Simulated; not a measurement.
# ScC: the cost of one run

Computed with an electronic-structure code (DFT PBE, scalar-relativistic, plane waves, PAW, unless a step's input says otherwise).

## (1) The system as given

Symmetry: P-6m2, No. 187, hexagonal system. The conventional cell has a = 4.080 Å, b = 4.080 Å, c = 14.000 Å, α = 90.00°, β = 90.00°, γ = 120.00°. Around Sc (site symmetry -6m2) lie 3 C at 2.36 Å. Around C (site symmetry -6m2) lie 3 Sc at 2.36 Å.

Structure file:

```
Sc C
1.0
     4.08048    0.00000    0.00000
    -2.04024    3.53380    0.00000
     0.00000    0.00000   14.00000
Sc C
1 1
Direct
  0.00000 0.00000 0.50000
  0.33333 0.66667 0.50000
```

A structure generator made this guess: species swapped into a sheet modelled on a layer of CuSe, with C on the Cu sites and Sc on the Se sites. The dimensions are guesses.

It is a sheet, periodic along a and b, with vacuum along c; volumes and pressures of the box carry no meaning, and space groups named for it are those of the box.

## (2) The guess as it stands, on a coarse mesh

The input, input.yaml:

```yaml
crystal:
  lattice:
    - [4.08047814, 0.0, 0.0]
    - [-2.04023907, 3.53379781, 0.0]
    - [0.0, 0.0, 14.0]
  atoms:
    - { symbol: Sc, position: [0.0, 0.0, 0.5] }
    - { symbol: C, position: [0.33333333, 0.66666667, 0.5] }
  periodic: [true, true, false]
basis:
  ecutwfc: 420
kpoints:
  mp_grid: { grid: [6, 6, 1] }
hamiltonian:
  xc: pbe
scf:
  occupations: { method: gaussian, width: 0.1 }
  lower_state_search: "off"
output:
  forces: true
  stress: true
  eigenvalues: true
```

On the command line:

```bash
$ dft run input.yaml --threads 1 --pin off --max-ram 2048MiB --backend cpu --events-out ev --progress --plain --runs-dir out
```

**Question.** How long does this run take on 1 thread of AMD EPYC 9R45 (Zen 5), shared host, and how much memory does it need?

About 1.2 s, with a peak of 0.49 GiB.
